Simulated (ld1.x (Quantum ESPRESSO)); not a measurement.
# Pseudopotential generation for As: ultrasoft, PBE

Do these settings give a usable potential? It is generated, then checked for transferability, scattering, ghosts and hardness.

Method: ld1.x (Quantum ESPRESSO) 7.5, PBE, scalar-relativistic.

**1. The design**

Typed settings, in words:

| Item | Value |
| --- | --- |
| element | arsenic (As, Z = 33) |
| type | ultrasoft |
| frozen core | [Ar] |
| valence charge | 15 |
| reference configuration | 3d10 4s2 4p3 |
| partial waves | 4s (bound): rcut 1.20, rcutus 1.60 bohr; 4s channel at 0.25 Ry: rcut 1.20, rcutus 1.60 bohr; 4p (bound): rcut 1.20, rcutus 1.55 bohr; 4p channel at 0.05 Ry: rcut 1.20, rcutus 1.55 bohr; 3d (bound): rcut 0.90, rcutus 1.15 bohr; 3d channel at 0.6 Ry: rcut 0.90, rcutus 1.15 bohr |
| local potential | all-electron potential smoothed inside 0.90 bohr (lloc = -1) |
| core correction | Bessel-smoothed model core, default radius (core density twice the valence density) |
| augmentation charge | PSQ, inside the norm-conserving radii |

The nodes and maxima of the atom's own shells, from an earlier all-electron run, set the scale for the radii.

All-electron outer shells of the reference configuration (PBE, scalar-relativistic, ld1.x):

| shell | level (eV) | outermost node (bohr) | outermost maximum (bohr) |
| --- | --- | --- | --- |
| 3s | -190.31 | 0.25 | 0.52 |
| 3p | -133.68 | 0.22 | 0.52 |
| 3d | -40.65 | – | 0.47 |
| 4s | -14.49 | 0.73 | 1.61 |
| 4p | -5.19 | 0.78 | 2.00 |

**2. Generation**

Input file As.in:

```
 &input
   title='As', zed=33., rel=1, dft='PBE', iswitch=3,
   config='[Ar] 3d10 4s2 4p3',
   nld=3, rlderiv=1.75, eminld=-5.0, emaxld=5.0, deld=0.02
 /
 &inputp
   pseudotype=3, tm=.true., lloc=-1, rcloc=0.90,
   nlcc=.true., new_core_ps=.true.,
   which_augfun='PSQ', rmatch_augfun_nc=.true.,
   file_pseudopw='As.UPF', file_wfcaegen='ae.wfc', file_wfcncgen='nc.wfc', file_beta='beta', file_chi='chi', file_wfcusgen='us.wfc'
 /
6
4S  1  0   2.00   0.00  1.20  1.60  0.0
4S  1  0   0.00   0.25  1.20  1.60  0.0
4P  2  1   3.00   0.00  1.20  1.55  0.0
4P  2  1   0.00   0.05  1.20  1.55  0.0
3D  3  2  10.00   0.00  0.90  1.15  0.0
3D  3  2   0.00   0.60  0.90  1.15  0.0
 &test
   configts(1)='3d10 4s2 4p3'
 /
```

On the command line:

```bash
ld1.x < As.in > As.out
```

The output, As.out (without the banner and most projector matrices):

```text
     Program LD1 v.7.5
     --------------------------- All-electron run ----------------------------

     As
     scalar relativistic calculation

     atomic number is 33.00
     dft =PBE   lsd =0 sic =0 latt =0  beta=0.20 tr2=1.0E-14
     Exchange-correlation= PBE
                           (   1   4   3   4   0   0   0)
     mesh =1209 r(mesh) =  99.83237 a.u. xmin = -7.00 dx = 0.01250
     1 Ry =  13.60569312 eV, c = 137.03599908

     n l     nl                  e(Ry)          e(Ha)          e(eV)
     1 0     1S 1( 2.00)      -861.3695      -430.6848    -11719.5295
     2 0     2S 1( 2.00)      -109.2749       -54.6374     -1486.7602
     2 1     2P 1( 6.00)       -95.8167       -47.9084     -1303.6530
     3 0     3S 1( 2.00)       -13.9872        -6.9936      -190.3057
     3 1     3P 1( 6.00)        -9.8251        -4.9126      -133.6776
     3 2     3D 1(10.00)        -2.9874        -1.4937       -40.6457
     4 0     4S 1( 2.00)        -1.0653        -0.5326       -14.4939
     4 1     4P 1( 3.00)        -0.3818        -0.1909        -5.1949

     final scf error:  5.2E-15 reached in  40 iterations

     Etot =   -4521.616832 Ry,   -2260.808416 Ha,  -61519.731037 eV

     Ekin =    4608.673546 Ry,    2304.336773 Ha,   62704.197967 eV
     Encl =  -10898.739009 Ry,   -5449.369505 Ha, -148284.898385 eV
     Eh   =    1935.664236 Ry,     967.832118 Ha,   26336.053587 eV
     Exc  =    -167.215605 Ry,     -83.607802 Ha,   -2275.084206 eV

     normalization and overlap integrals

     s(1S/1S) =  1.000000  <r> =   0.0455  <r2> =    0.0028  r(max) =   0.0296
     s(2S/2S) =  1.000000  <r> =   0.2028  <r2> =    0.0485  r(max) =   0.1701
     s(2P/2P) =  1.000000  <r> =   0.1772  <r2> =    0.0385  r(max) =   0.1358
     s(3S/3S) =  1.000000  <r> =   0.5983  <r2> =    0.4125  r(max) =   0.5239
     s(3P/3P) =  1.000000  <r> =   0.6172  <r2> =    0.4477  r(max) =   0.5239
     s(3D/3D) =  1.000000  <r> =   0.6783  <r2> =    0.5823  r(max) =   0.4740
     s(4S/4S) =  1.000000  <r> =   1.9394  <r2> =    4.3371  r(max) =   1.6136
     s(4P/4P) =  1.000000  <r> =   2.5548  <r2> =    7.7624  r(max) =   1.9957

     ------------------------ End of All-electron run ------------------------

     --------------------- Generating US pseudopotential ---------------------

      Generating local potential from pseudized AE potential:
      Matching radius rcloc =   0.9000

      Local pseudo, rcloc= 0.908 Estimated cut-off energy=    29.80 Ry

      Computing core charge for nlcc:

       r > 0.28 : true rho core
      Core charge pseudized with two Bessel functions
      Integrated core pseudo-charge :  15.13
      Wfc-us  4S rcutus= 1.614  Estimated cut-off energy=    17.04 Ry
      Wfc-us  4S rcutus= 1.614  Estimated cut-off energy=    19.14 Ry
      Wfc-us  4P rcutus= 1.535  Estimated cut-off energy=    30.21 Ry
      Wfc-us  4P rcutus= 1.535  Estimated cut-off energy=    30.72 Ry
      Wfc-us  3D rcutus= 1.137  Estimated cut-off energy=    91.62 Ry
      Wfc-us  3D rcutus= 1.137  Estimated cut-off energy=   160.49 Ry

     Q pseudized with Bessel functions
     Expected ecutrho=     523.0361 due to l1=  2   l2=  2

     ------------------- End of pseudopotential generation -------------------

     [... the all-electron block is printed once more ...]


     Computing logarithmic derivative in   1.75026
     Computing logarithmic derivative in   1.75026
     Computing the partial wave expansion
     R is outside the sphere for l=    0 j= 0.00
     R is outside the sphere for l=    0 j= 0.00
     R is outside the sphere for l=    1 j= 0.00
     R is outside the sphere for l=    1 j= 0.00
     R is outside the sphere for l=    2 j= 0.00
     R is outside the sphere for l=    2 j= 0.00

     ---------------------- Testing the pseudopotential ----------------------

     As
     scalar relativistic calculation

     atomic number is 33.00   valence charge is 15.00
     dft =PBE   lsd =0 sic =0 latt =0  beta=0.20 tr2=1.0E-14
     mesh =1209 r(mesh) =  99.83237 xmin = -7.00 dx = 0.01250

     n l     nl             e AE (Ry)        e PS (Ry)    De AE-PS (Ry)
     3 2     3D   1(10.00)       -2.98741       -2.98741        0.00001
     1 0     4S   1( 2.00)       -1.06528       -1.06529        0.00001
     2 1     4P   1( 3.00)       -0.38182       -0.38182       -0.00000

     eps = 7.8E-17  iter =  6

     Etot =   -4521.616832 Ry,   -2260.808416 Ha,  -61519.731037 eV
     Etotps =  -298.775988 Ry,    -149.387994 Ha,   -4065.054402 eV

     Ekin =      72.799643 Ry,      36.399821 Ha,     990.489595 eV
     Encl =    -582.830140 Ry,    -291.415070 Ha,   -7929.808031 eV
     Ehrt =     198.859293 Ry,      99.429646 Ha,    2705.618509 eV
     Ecxc =    -109.870801 Ry,     -54.935401 Ha,   -1494.868403 eV
     (Ecc =     -70.775981 Ry,     -35.387990 Ha,    -962.956273 eV)
     Epseu=     122.266018 Ry,      61.133009 Ha,    1663.513927 eV

     ---------------------- End of pseudopotential test ----------------------
```

Run time: 3.5 s. Hardware: 1 thread of Intel Xeon Platinum 8559C, shared host. (Generation and the later configuration tests together.)

Partial waves on a coarse radial grid (AE all-electron, PS pseudo):

| r (bohr) | 3d AE | 3d PS | 4p AE | 4p PS |
| --- | --- | --- | --- | --- |
| 0.080 | 0.1178 | 0.0041 | 0.1569 | 0.0020 |
| 0.160 | 0.4564 | 0.0313 | 0.1150 | 0.0080 |
| 0.240 | 0.8013 | 0.0976 | -0.0517 | 0.0182 |
| 0.320 | 1.0430 | 0.2075 | -0.1963 | 0.0326 |
| 0.400 | 1.1695 | 0.3519 | -0.2702 | 0.0514 |
| 0.480 | 1.2033 | 0.5108 | -0.2761 | 0.0747 |
| 0.560 | 1.1745 | 0.6590 | -0.2323 | 0.1026 |
| 0.640 | 1.1087 | 0.7730 | -0.1581 | 0.1350 |
| 0.720 | 1.0237 | 0.8369 | -0.0683 | 0.1716 |
| 0.800 | 0.9312 | 0.8468 | 0.0267 | 0.2120 |
| 0.880 | 0.8380 | 0.8103 | 0.1205 | 0.2555 |
| 0.960 | 0.7485 | 0.7435 | 0.2089 | 0.3015 |
| 1.040 | 0.6648 | 0.6647 | 0.2898 | 0.3489 |
| 1.120 | 0.5879 | 0.5879 | 0.3621 | 0.3965 |
| 1.200 | 0.5183 | 0.5183 | 0.4254 | 0.4432 |
| 1.280 | 0.4558 | 0.4558 | 0.4800 | 0.4876 |
| 1.360 | 0.4002 | 0.4002 | 0.5263 | 0.5287 |
| 1.440 | 0.3509 | 0.3509 | 0.5649 | 0.5653 |
| 1.520 | 0.3073 | 0.3073 | 0.5964 | 0.5964 |
| 1.600 | 0.2689 | 0.2689 | 0.6213 | 0.6213 |
| 1.680 | 0.2351 | 0.2351 | 0.6403 | 0.6403 |
| 1.760 | 0.2054 | 0.2054 | 0.6540 | 0.6540 |
| 1.840 | 0.1794 | 0.1794 | 0.6629 | 0.6629 |
| 1.920 | 0.1566 | 0.1566 | 0.6677 | 0.6677 |
| 2.000 | 0.1366 | 0.1366 | 0.6688 | 0.6688 |
| 2.080 | 0.1191 | 0.1191 | 0.6666 | 0.6666 |

(Continued in part 2 of 2.)
